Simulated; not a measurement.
# CdHg5O6: what a guessed cell relaxes into, part 3 of 3

Where does this trial cell of CdHg5O6 go when cell and atoms are let free?

DFT PBE, scalar-relativistic, plane waves, PAW. The steps go on from the part before.

**4. Full relaxation**

The end of the coarse run is made exact in the group found at a tolerance of 0.06 Å and reduced to its primitive cell.

input.yaml

```yaml
crystal:
  lattice:
    - [3.4240142548, 0.0, 0.0]
    - [0.0, 3.4240142548, 0.0]
    - [0.0, 0.0, 15.0383928465]
  atoms:
    - { symbol: Cd, position: [0.5, 0.5, 0.5] }
    - { symbol: Hg, position: [0.0, 0.0, 0.0] }
    - { symbol: Hg, position: [0.5, 0.5, 0.1690579182] }
    - { symbol: Hg, position: [0.0, 0.0, 0.3368659837] }
    - { symbol: Hg, position: [0.0, 0.0, 0.6631340163] }
    - { symbol: Hg, position: [0.5, 0.5, 0.8309420818] }
    - { symbol: O, position: [0.0, 0.0, 0.1696307598] }
    - { symbol: O, position: [0.5, 0.5, 0.3397871008] }
    - { symbol: O, position: [0.0, 0.0, 0.5] }
    - { symbol: O, position: [0.5, 0.5, 0.6602128992] }
    - { symbol: O, position: [0.0, 0.0, 0.8303692402] }
    - { symbol: O, position: [0.5, 0.5, 0.0] }
basis:
  ecutwfc: 420
kpoints:
  mp_grid: { grid: [12, 12, 4] }
hamiltonian:
  xc: pbe
scf:
  occupations: { method: gaussian, width: 0.1 }
output:
  forces: true
  stress: true
  eigenvalues: true
relax:
  adjacent_minimum: "off"
  f_tol: 0.01
  max_steps: 80
  cell: { stress_tol: 0.05 }
```

Started as:

```sh
> dft run input.yaml --threads 1 --pin off --max-ram 2560MiB --backend cpu --events-out ev --progress --plain --runs-dir out
```

What it wrote:

```text
Warning: RAYON_NUM_THREADS=1 ignored (pool sized by the plan → 1); use --threads N
Engine: dft, x86_64-unknown-linux-gnu
Pseudopotentials: kind: paw
Pseudopotential: Cd, paw, valence charge 20, recommended cutoff 420 eV (normal), Cd.paw
Pseudopotential: Hg, paw, valence charge 20, recommended cutoff 420 eV (normal), Hg.paw
Pseudopotential: O, paw, valence charge 6, recommended cutoff 420 eV (normal), O.paw
Functional definition: PBE
  parameter kappa = 0.804
  parameter beta = 0.06672455060314922
  exchange = pbe_x(kappa = kappa, mu = beta*pi^2/3)
  correlation = pbe_c(beta = beta)
Crystal: 12 atoms, lattice volume = 176.308 Å³
Basis set: ecut = 420 eV, 3439 PW (Γ), exchange–correlation on 48×48×216 points (8 copies of the dense FFT grid, shifted against one another)
Bands: 94, of which v1, the nominal top of the filled ones, is band 78 counted from 1 (77 counted from 0)
Symmetry: 16 space group operations
Space group: P4/mmm (ITA 123), of the structure as read, at distance tolerance 5.6e-5 Å
k-points: 84 of 576
Non-local potential: Cd, projectors of the file, l = 0: 3, l = 1: 2, l = 2: 2, l = 3: 1
Non-local potential: Hg, projectors of the file, l = 0: 3, l = 1: 2, l = 2: 2, l = 3: 1
Non-local potential: O, projectors of the file, l = 0: 2, l = 1: 2, l = 2: 1
PAW form: soft (Blöchl's): semilocal exchange-correlation on the pseudo side does not see the compensation charge
PAW one-centre angular grid: Cd, 590 points (default); XC on 64 Gauss nodes
PAW one-centre angular grid: Hg, 590 points (default); XC on 64 Gauss nodes
PAW one-centre angular grid: O, 110 points (default); XC on 64 Gauss nodes
Initial density: superposition of atomic densities (neutral atoms: chi_scale 0, normalization atom), corrected by the library's trained network
Initial wavefunctions: pseudopotential atomic-orbital guess
Functional: x = pbe(κ = 0.804, μ = 0.2195149727645171), c = pbe(β = 0.06672455060314922)
SCF iter   1: F=—  HF=-80714.722605 eV  |F-HF|=—  |Δ(HF+E_count)|=         —  Δρ=2.90e-3  dr2=2.81e-2  ethr=1.77e-3  ⟨swp⟩=5.0  Hψ=25740  notcnv=0  defer=143
preconditioner: auto → Kerker (q_TF=auto, 2.673 Å⁻¹)  [metal: Δε(μ)=0.024 eV  Ē_g=11.959 eV  σ=0.100 eV  W_gap=0.13  n_scr=60 (ndim 8)  ℏωp=29.1 eV  f_vac=0.004  D(μ)=2.45/eV (n_scr^D=6)]
SCF iter   2: F=—  HF=-80714.724810 eV  |F-HF|=—  |Δ(HF+E_count)|=   2.21e-3  Δρ=1.42e-3  dr2=1.50e-2  ethr=1.80e-5  ⟨swp⟩=1.9  Hψ=9573  notcnv=0  defer=196
SCF iter   3: F=—  HF=-80714.723909 eV  |F-HF|=—  |Δ(HF+E_count)|=   9.01e-4  Δρ=4.34e-4  dr2=6.88e-3  ethr=9.62e-6  ⟨swp⟩=1.7  Hψ=7282  notcnv=0  defer=196
SCF iter   4: F=—  HF=-80714.723149 eV  |F-HF|=—  |Δ(HF+E_count)|=   7.60e-4  Δρ=3.09e-4  dr2=2.17e-3  ethr=4.41e-6  ⟨swp⟩=1.4  Hψ=7175  notcnv=0  defer=196
SCF iter   5: F=—  HF=-80714.722955 eV  |F-HF|=—  |Δ(HF+E_count)|=   1.95e-4  Δρ=1.42e-4  dr2=3.90e-4  ethr=1.39e-6  ⟨swp⟩=2.0  Hψ=7422  notcnv=0  defer=196
SCF iter   6: F=—  HF=-80714.722954 eV  |F-HF|=—  |Δ(HF+E_count)|=   9.70e-7  Δρ=6.48e-5  dr2=6.52e-5  ethr=2.50e-7  ⟨swp⟩=1.8  Hψ=7323  notcnv=0  defer=196
SCF iter   7: F=—  HF=-80714.722651 eV  |F-HF|=—  |Δ(HF+E_count)|=   3.03e-4  Δρ=3.76e-5  dr2=1.44e-5  ethr=4.18e-8  ⟨swp⟩=2.0  Hψ=8171  notcnv=0  defer=199
SCF iter   8: F=—  HF=-80714.722650 eV  |F-HF|=—  |Δ(HF+E_count)|=   1.23e-6  Δρ=1.85e-5  dr2=2.99e-6  ethr=9.21e-9  ⟨swp⟩=2.0  Hψ=9677  notcnv=0  defer=199
SCF iter   9: F=—  HF=-80714.722650 eV  |F-HF|=—  |Δ(HF+E_count)|=   3.36e-7  Δρ=7.04e-6  dr2=1.61e-7  ethr=1.92e-9  ⟨swp⟩=2.2  Hψ=12806  notcnv=0  defer=199
SCF iter  10: F=-80714.722650 eV  HF=-80714.722650 eV  |F-HF|=7.48e-9  |Δ(HF+E_count)|=   8.73e-9  Δρ=1.99e-6  dr2=1.42e-8  ethr=6.41e-11  ⟨swp⟩=8.1  Hψ=29612  notcnv=0
SCF 1 converged in 10 iterations: F = -80714.722650 eV  dr2 = 1.42e-8
relax step   1: F+E_penalty+E_count = -80714.72264951 eV  Δ(F+E_penalty+E_count) = +0.000e0 eV  max|allowed force component| = 3.046e-2 eV/Å  Δτ_max = 0.0000 Å  P = +0.158 GPa  Ω = 176.308 Å³  (10 SCF iters, dr2 threshold 1.00e-7 eV, accepted)
Crystal: 12 atoms, lattice volume = 176.727 Å³
Initial density: handed on by an earlier stage of this run
Initial wavefunctions: those handed on with the density
iter 1 solved again at ethr=1.22e-6 eV; its pass at ethr=3.10e-3 eV (dr2=1.90e-3 eV) is discarded
SCF iter   1: F=—  HF=-80714.722255 eV  |F-HF|=—  |Δ(HF+E_count)|=         —  Δρ=5.41e-4  dr2=1.88e-3  ethr=1.22e-6  ⟨swp⟩=2.0  Hψ=22901  notcnv=0
preconditioner: auto → Kerker (q_TF=auto, 2.672 Å⁻¹)  [metal: Δε(μ)=0.001 eV  Ē_g=11.940 eV  σ=0.100 eV  W_gap=0.00  n_scr=60 (ndim 8)  ℏωp=29.0 eV  f_vac=0.003  D(μ)=2.69/eV (n_scr^D=6)]
SCF iter   2: F=—  HF=-80714.722183 eV  |F-HF|=—  |Δ(HF+E_count)|=   7.20e-5  Δρ=2.85e-4  dr2=1.08e-3  ethr=1.21e-6  ⟨swp⟩=1.0  Hψ=7896  notcnv=0
SCF iter   3: F=—  HF=-80714.722120 eV  |F-HF|=—  |Δ(HF+E_count)|=   6.30e-5  Δρ=7.89e-5  dr2=2.54e-4  ethr=6.91e-7  ⟨swp⟩=1.0  Hψ=7896  notcnv=0
SCF iter   4: F=—  HF=-80714.722112 eV  |F-HF|=—  |Δ(HF+E_count)|=   7.64e-6  Δρ=5.10e-5  dr2=5.48e-5  ethr=1.63e-7  ⟨swp⟩=1.0  Hψ=7896  notcnv=0
SCF iter   5: F=—  HF=-80714.721750 eV  |F-HF|=—  |Δ(HF+E_count)|=   3.62e-4  Δρ=2.63e-5  dr2=6.73e-6  ethr=3.51e-8  ⟨swp⟩=1.9  Hψ=8726  notcnv=0
SCF iter   6: F=—  HF=-80714.721749 eV  |F-HF|=—  |Δ(HF+E_count)|=   6.86e-7  Δρ=1.21e-5  dr2=5.49e-7  ethr=4.31e-9  ⟨swp⟩=2.0  Hψ=8704  notcnv=0
SCF iter   7: F=—  HF=-80714.721749 eV  |F-HF|=—  |Δ(HF+E_count)|=   4.16e-8  Δρ=5.01e-6  dr2=9.38e-8  ethr=3.52e-10  ⟨swp⟩=2.1  Hψ=13678  notcnv=0
SCF iter   8: F=-80714.721749 eV  HF=-80714.721749 eV  |F-HF|=4.98e-9  |Δ(HF+E_count)|=   1.25e-8  Δρ=1.74e-6  dr2=1.02e-8  ethr=5.87e-11  ⟨swp⟩=3.7  Hψ=21819  notcnv=0
SCF 2 converged in 8 iterations: F = -80714.721749 eV  dr2 = 1.02e-8
relax step   2: F+E_penalty+E_count = -80714.72174887 eV  Δ(F+E_penalty+E_count) = +9.006e-4 eV  max|allowed force component| = 7.074e-3 eV/Å  Δτ_max = 0.0055 Å  P = -0.121 GPa  Ω = 176.727 Å³  energy of the carried Pulay correction = -1.156e-3 eV  (8 SCF iters, dr2 threshold 9.16e-8 eV, accepted)
Crystal: 12 atoms, lattice volume = 176.530 Å³
iter 1 solved again at ethr=3.28e-8 eV; its pass at ethr=3.10e-3 eV (dr2=5.12e-5 eV) is discarded
SCF iter   1: F=—  HF=-80714.722718 eV  |F-HF|=—  |Δ(HF+E_count)|=         —  Δρ=2.11e-4  dr2=3.49e-5  ethr=3.28e-8  ⟨swp⟩=2.2  Hψ=28982  notcnv=0
preconditioner: auto → Kerker (q_TF=auto, 2.673 Å⁻¹)  [metal: Δε(μ)=0.016 eV  Ē_g=11.954 eV  σ=0.100 eV  W_gap=0.09  n_scr=60 (ndim 8)  ℏωp=29.0 eV  f_vac=0.003  D(μ)=2.69/eV (n_scr^D=6)]
SCF iter   2: F=—  HF=-80714.722398 eV  |F-HF|=—  |Δ(HF+E_count)|=   3.20e-4  Δρ=1.04e-4  dr2=1.13e-5  ethr=2.23e-8  ⟨swp⟩=2.0  Hψ=11737  notcnv=0
SCF iter   3: F=—  HF=-80714.722396 eV  |F-HF|=—  |Δ(HF+E_count)|=   2.24e-6  Δρ=1.52e-5  dr2=1.62e-6  ethr=7.24e-9  ⟨swp⟩=2.1  Hψ=12188  notcnv=0
SCF iter   4: F=—  HF=-80714.722396 eV  |F-HF|=—  |Δ(HF+E_count)|=   3.46e-8  Δρ=5.69e-6  dr2=4.50e-7  ethr=1.04e-9  ⟨swp⟩=2.0  Hψ=8271  notcnv=0
SCF iter   5: F=—  HF=-80714.722396 eV  |F-HF|=—  |Δ(HF+E_count)|=   9.56e-9  Δρ=2.96e-6  dr2=1.42e-7  ethr=2.88e-10  ⟨swp⟩=1.0  Hψ=7896  notcnv=0
SCF iter   6: F=-80714.722396 eV  HF=-80714.722396 eV  |F-HF|=3.54e-8  |Δ(HF+E_count)|=   6.08e-9  Δρ=1.66e-6  dr2=3.85e-8  ethr=4.42e-11  ⟨swp⟩=3.1  Hψ=21187  notcnv=0
SCF 3 converged in 6 iterations: F = -80714.722396 eV  dr2 = 3.85e-8
relax step   3: F+E_penalty+E_count = -80714.72239572 eV  Δ(F+E_penalty+E_count) = -6.468e-4 eV  max|allowed force component| = 5.018e-3 eV/Å  Δτ_max = 0.0022 Å  P = +0.011 GPa  Ω = 176.530 Å³  energy of the carried Pulay correction = -6.126e-4 eV  (6 SCF iters, dr2 threshold 6.89e-8 eV, accepted)
Initial wavefunctions: pseudopotential atomic-orbital guess (no wavefunctions were taken with the density)
iter 1 solved again at ethr=1.16e-7 eV; its pass at ethr=3.10e-3 eV (dr2=1.81e-4 eV) is discarded
SCF iter   1: F=—  HF=-80714.723204 eV  |F-HF|=—  |Δ(HF+E_count)|=         —  Δρ=6.06e-5  dr2=2.13e-7  ethr=1.16e-7  ⟨swp⟩=3.0  Hψ=44057  notcnv=0
preconditioner: auto → Kerker (q_TF=auto, 2.673 Å⁻¹)  [metal: Δε(μ)=0.016 eV  Ē_g=11.954 eV  σ=0.100 eV  W_gap=0.09  n_scr=60 (ndim 8)  ℏωp=29.0 eV  f_vac=0.003  D(μ)=2.68/eV (n_scr^D=6)]
SCF iter   2: F=—  HF=-80714.722948 eV  |F-HF|=—  |Δ(HF+E_count)|=   2.57e-4  Δρ=3.07e-5  dr2=7.05e-8  ethr=1.37e-10  ⟨swp⟩=2.1  Hψ=14066  notcnv=0
SCF iter   3: F=—  HF=-80714.722962 eV  |F-HF|=—  |Δ(HF+E_count)|=   1.45e-5  Δρ=4.72e-6  dr2=1.80e-8  ethr=4.52e-11  ⟨swp⟩=1.0  Hψ=7896  notcnv=0
SCF iter   4: F=—  HF=-80714.722963 eV  |F-HF|=—  |Δ(HF+E_count)|=   3.34e-7  Δρ=7.45e-7  dr2=1.13e-8  ethr=1.15e-11  ⟨swp⟩=1.0  Hψ=7896  notcnv=0
SCF iter   5: F=—  HF=-80714.722963 eV  |F-HF|=—  |Δ(HF+E_count)|=   2.33e-9  Δρ=4.98e-7  dr2=3.20e-9  ethr=7.21e-12  ⟨swp⟩=1.0  Hψ=7896  notcnv=0
SCF iter   6: F=—  HF=-80714.722963 eV  |F-HF|=—  |Δ(HF+E_count)|=  4.37e-10  Δρ=3.90e-7  dr2=2.34e-10  ethr=2.05e-12  ⟨swp⟩=1.5  Hψ=8110  notcnv=0
SCF iter   7: F=-80714.722963 eV  HF=-80714.722963 eV  |F-HF|=4.37e-11  |Δ(HF+E_count)|=  1.31e-10  Δρ=1.57e-7  dr2=3.49e-11  ethr=1.00e-12  ⟨swp⟩=3.7  Hψ=21339  notcnv=0
SCF 4 converged in 7 iterations: F = -80714.722963 eV  dr2 = 3.49e-11
relax step   4: F+E_penalty+E_count = -80714.72296250 eV  Δ(F+E_penalty+E_count) = -5.668e-4 eV  max|allowed force component| = 4.869e-3 eV/Å  Δτ_max = 0.0000 Å  P = +0.017 GPa  Ω = 176.530 Å³  stress off target by 3.39e-2 GPa  SCF on the basis re-selected at this cell (its energy is not comparable with the rows above)  (7 SCF iters)
basis re-selected at this cell: Δ(F+E_penalty+E_count) = -5.668e-4 eV, ΔP = +0.005 GPa vs the last step (what re-selecting the basis moved, of the pressure what is left beyond the Pulay correction that the steps carried, after the strain that the cell walked since its last selection, with what the two solves' SCF thresholds leave and, on support functions, any second-order correction that the steps lacked; it is no measure of the basis error at this ecutwfc). This SCF's stress stands 3.39e-2 GPa from its target on what of the cell is left free (relax.cell.stress_tol is 5.00e-2 GPa) and its largest allowed force component is 4.87e-3 eV/Å (relax.f_tol is 1.00e-2 eV/Å): within both
SCF converged after 7 iterations
Free energy (F): -80714.722963 eV
Harris-Foulkes:  -80714.722963 eV  (|F-HF|=4.37e-11)
Internal energy: -80714.709551 eV  (E = F + TS)
E sigma→0 (E₀):  -80714.716257 eV
Entropy (-TS):   -0.013412 eV (-1.118 meV/atom)
Fermi energy:    12.376967 eV
--- Per-component energies (eV) ---
  E_band       = -2257.189832
  E_kinetic    = 4548.465912
  E_local      = -16741.708078  (includes V_loc(G=0)·N_el)
  E_nonlocal   = 702.187128
  E_hartree    = 7136.049769
  E_xc         = -1710.238260
  E_vxc        = -2083.241830  (∫ρ·V_xc dr)
  E_paw        = -54752.456683  (= ΣΔE_a)
  E_vpaw       = -2955.010463  (= ΣTr[D̂ρ^β])
  E_aug_tail   = 0.018165  (compensation charges beyond the density's cutoff)
  E_ewald      = -19897.027503
  E_smearing   = -0.013412  (= −TS)
  E_closure    = -0.000000  (closes the sum)
  Σ components = -80714.722963   (vs F -80714.722963, Δ=0.00e0)
--- Forces (eV/Å), atoms counted from 1 ---
  atom   1  Cd     0.00000000    -0.00000000     0.00000000
  atom   2  Hg    -0.00000000    -0.00000000     0.00000000
  atom   3  Hg    -0.00000000     0.00000000    -0.00486922
  atom   4  Hg     0.00000000    -0.00000000     0.00345899
  atom   5  Hg    -0.00000000     0.00000000    -0.00345899
  atom   6  Hg     0.00000000    -0.00000000     0.00486922
  atom   7  O      0.00000000     0.00000000     0.00397766
  atom   8  O      0.00000000    -0.00000000    -0.00187099
  atom   9  O      0.00000000    -0.00000000     0.00000000
  atom  10  O     -0.00000000     0.00000000     0.00187099
  atom  11  O     -0.00000000    -0.00000000    -0.00397766
  atom  12  O     -0.00000000    -0.00000000     0.00000000
  max |Σ_I F_I| component: 8.67e-19 eV/Å
--- Stress (GPa, compression-positive) ---
        0.033872       0.000000       0.000000
        0.000000       0.033872       0.000000
        0.000000       0.000000      -0.017417
  P = ⅓ Tr σ = 0.0168 GPa (0.168 kbar)
--- Band table (eV; the first three rows and the last of 84) ---
  k-point 0: bands = ["-100.9180", "-100.9097", "-100.9097", "-100.8210", "-100.8210", "-88.3536", "-49.4488", "-49.4404", "-49.4404", "-49.4242", "-49.4220", "-49.4220", "-49.4157", "-49.4157", "-49.4153", "-49.4153", "-49.4134", "-49.4121", "-49.3299", "-49.3299", "-49.3299", "-49.3299", "-49.3189", "-49.3188", "-5.1061", "-4.9650", "-4.8943", "-4.7199", "-4.6969", "-4.3641", "5.2668", "5.4902", "5.6579", "5.6579", "5.8131", "6.2240", "6.3261", "6.4387", "6.4770", "6.5009", "6.5156", "6.5866", "6.6523", "6.8728", "6.8728", "6.9711", "6.9711", "7.0060", "7.2015", "7.2015", "7.2030", "7.2694", "7.3397", "7.3397", "7.3581", "7.4317", "7.4553", "7.5700", "7.5700", "7.6008", "8.1706", "8.8897", "9.0320", "9.1783", "9.2494", "9.8163", "9.8163", "10.1056", "10.1056", "10.1564", "10.1996", "10.1996", "10.4305", "10.4305", "10.4319", "10.4319", "10.7154", "10.8050", "10.8050", "12.9722", "12.9903", "13.3798", "14.2430", "15.1533", "19.2466", "19.6930", "20.1323", "23.6173", "23.6824", "23.7543", "24.2913", "24.2913", "24.4977", "24.5279"]
  k-point 1: bands = ["-100.9180", "-100.9097", "-100.9097", "-100.8210", "-100.8210", "-88.3536", "-49.4488", "-49.4404", "-49.4404", "-49.4242", "-49.4220", "-49.4220", "-49.4157", "-49.4157", "-49.4153", "-49.4153", "-49.4134", "-49.4121", "-49.3299", "-49.3299", "-49.3299", "-49.3299", "-49.3189", "-49.3188", "-5.0982", "-4.9959", "-4.8570", "-4.7475", "-4.6836", "-4.3640", "5.2668", "5.4840", "5.6579", "5.6579", "5.8131", "6.2228", "6.3119", "6.3298", "6.4709", "6.5449", "6.5932", "6.6493", "6.7195", "6.8689", "6.8689", "6.9822", "6.9857", "6.9857", "7.1653", "7.1653", "7.2028", "7.2702", "7.3567", "7.3819", "7.3819", "7.3938", "7.4338", "7.4540", "7.5526", "7.5526", "8.3468", "8.8197", "9.0468", "9.1640", "9.2995", "9.8408", "9.8408", "9.9290", "10.0342", "10.0342", "10.2631", "10.2631", "10.4014", "10.4014", "10.4454", "10.4454", "10.8046", "10.8046", "11.0759", "12.3625", "13.3561", "13.5157", "14.1998", "15.1145", "19.2095", "19.6710", "20.4678", "22.3834", "23.6824", "24.2876", "24.2876", "24.4869", "24.4940", "24.4940"]
  k-point 2: bands = ["-100.9180", "-100.9097", "-100.9097", "-100.8210", "-100.8210", "-88.3536", "-49.4488", "-49.4404", "-49.4404", "-49.4242", "-49.4220", "-49.4220", "-49.4157", "-49.4157", "-49.4153", "-49.4153", "-49.4134", "-49.4121", "-49.3299", "-49.3299", "-49.3299", "-49.3299", "-49.3189", "-49.3188", "-5.0870", "-5.0212", "-4.8117", "-4.7855", "-4.6768", "-4.3640", "5.2668", "5.4780", "5.6579", "5.6579", "5.8131", "6.2216", "6.2580", "6.3337", "6.4649", "6.5863", "6.6002", "6.6457", "6.8656", "6.8656", "6.9083", "7.0030", "7.0030", "7.0427", "7.0845", "7.1336", "7.1336", "7.2025", "7.2710", "7.3554", "7.4244", "7.4244", "7.4362", "7.4524", "7.5273", "7.5273", "8.5435", "8.6958", "9.0570", "9.1564", "9.3605", "9.7597", "9.8825", "9.8825", "9.9665", "9.9665", "10.3217", "10.3217", "10.3654", "10.3654", "10.4495", "10.4495", "10.8043", "10.8043", "11.6315", "11.7609", "13.4278", "13.6589", "14.1725", "15.0681", "19.1823", "19.6603", "21.2559", "21.2965", "23.6824", "24.2837", "24.2837", "24.4732", "24.4732", "24.4784"]
  k-point 83: bands = ["-100.9177", "-100.9095", "-100.9095", "-100.8208", "-100.8208", "-88.3532", "-49.4479", "-49.4453", "-49.4453", "-49.4295", "-49.4295", "-49.4230", "-49.4230", "-49.4224", "-49.4224", "-49.4218", "-49.4123", "-49.4122", "-49.3372", "-49.3372", "-49.3372", "-49.3372", "-49.3179", "-49.3179", "-4.6119", "-4.5870", "-4.5791", "-4.5501", "-4.5049", "-4.1852", "5.3652", "5.3652", "5.5823", "6.0116", "6.1377", "6.2927", "6.2927", "6.4750", "6.4750", "6.5138", "6.6048", "6.6048", "6.8218", "7.1291", "7.1291", "7.1865", "7.2058", "7.2714", "7.2714", "7.2916", "7.6677", "7.6696", "7.6697", "7.7333", "7.7335", "7.7366", "7.7553", "7.7555", "7.8048", "7.8154", "8.3760", "8.3760", "8.5091", "8.5091", "9.2270", "9.2270", "9.3397", "9.3397", "9.5426", "9.5426", "9.8612", "9.8612", "10.0315", "10.0476", "10.0519", "10.0979", "10.2220", "10.3450", "13.6353", "13.7464", "13.8592", "14.3960", "15.4502", "16.7345", "19.6809", "19.6809", "19.8971", "19.8971", "20.4476", "20.4476", "20.6558", "20.6558", "21.5986", "21.6849"]
--- Relaxed structure (3 steps of the walk, 3 accepted, 1 SCFs on fresh bases) ---
  F+E_penalty+E_count = -80714.72296250 eV   max|allowed force component| = 4.869e-3 eV/Å   (the final SCF, on the basis selected at the relaxed cell)
  cell:  # Å, volume = 176.5303 Å³
    - [3.4260100757570466, -1.1760303553398135e-34, -1.879811021113483e-33]
    - [1.1760303553398135e-34, 3.4260100757570466, 1.5435398413835052e-34]
    - [-8.256197115142007e-33, 6.779282088679654e-34, 15.039797228083446]
  atoms:
    - { symbol: Cd, position: [0.5, 0.5, 0.49999999999999994] }
    - { symbol: Hg, position: [-1.358159511605676e-33, 7.964765012542283e-37, 2.102788754552339e-21] }
    - { symbol: Hg, position: [0.5, 0.5, 0.16917845269460516] }
    - { symbol: Hg, position: [5.70961503845944e-34, 7.964765012542263e-37, 0.3368715202560691] }
    - { symbol: Hg, position: [6.8125976691618455e-34, 1.373235346989791e-37, 0.6631284797439306] }
    - { symbol: Hg, position: [0.5, 0.5, 0.8308215473053946] }
    - { symbol: O, position: [-7.294374403397523e-34, -3.0211177633781494e-37, 0.169690174375804] }
    - { symbol: O, position: [0.5, 0.5, 0.3403025420613141] }
    - { symbol: O, position: [1.4578243556390571e-33, 7.827441477843283e-36, 0.49999999999999994] }
    - { symbol: O, position: [0.5, 0.5, 0.6596974579386856] }
    - { symbol: O, position: [-7.0175301574443285e-34, -3.0211177633785235e-37, 0.830309825624196] }
    - { symbol: O, position: [0.5, 0.5, 2.1027887545523387e-21] }
```

Run time: 2.3 min. Hardware: 1 thread of Intel Xeon 6975P-C (Granite Rapids), shared host; peak memory 1.1 GiB.

The steps of the relaxation:

```csv
step,E - E(step 1) (eV/cell),largest force component (eV/Å),pressure (GPa),volume (Å³)
1,0.0000,0.0305,0.16,176.31
2,0.0009,0.0071,-0.12,176.73
3,0.0003,0.0050,0.01,176.53
4,-0.0003,0.0049,0.02,176.53
```

Step 1 is the start. Step 4 repeats the geometry before it on a plane-wave basis chosen anew for that cell, so its energy need not be comparable with the rows above.

|  | before | after | change |
| --- | --- | --- | --- |
| a (Å) | 3.424 | 3.426 | +0.1 % |
| b (Å) | 3.424 | 3.426 | +0.1 % |
| c (Å) | 15.038 | 15.040 | 0.0 % |
| volume (Å³/atom) | 14.69 | 14.71 | +0.1 % |
| shortest distance (Å) | 2.409 | 2.402 | -0.3 % |
| space group (0.01 Å) | P4/mmm | P4/mmm | same |

The run keeps the 16 symmetry operations of the start, so it could not have lowered the symmetry.

**5. Results**

This closing draws on all 3 parts. Changes of volume or cell count from the first structure of part 1.

```
                                                              quantity                                                                       value
                                symmetry at the end (tolerance 0.05 Å)                                                space group P4/mmm (No. 123)
                                                     conventional cell  a = 3.426 Å, b = 3.426 Å, c = 15.040 Å, α = 90.00°, β = 90.00°, γ = 90.00°
                                                                volume                                                               14.71 Å³/atom
energy over the elements (uncorrected; H, N, O, F and Cl as molecules)                                                               -0.27 eV/atom
                                                       gap on the mesh                                                                none (metal)
```

**Reading.** The space group P4/mmm (No. 123) is kept, and the volume per atom shrinks by 17.3 % from the first guess. It lies below the elements, which doesn't yet make it stable: competing phases were not computed in this session. No finished test with a distortion of lower symmetry is shown, so the end may be a saddle point. Spin-orbit coupling is left out for Hg.
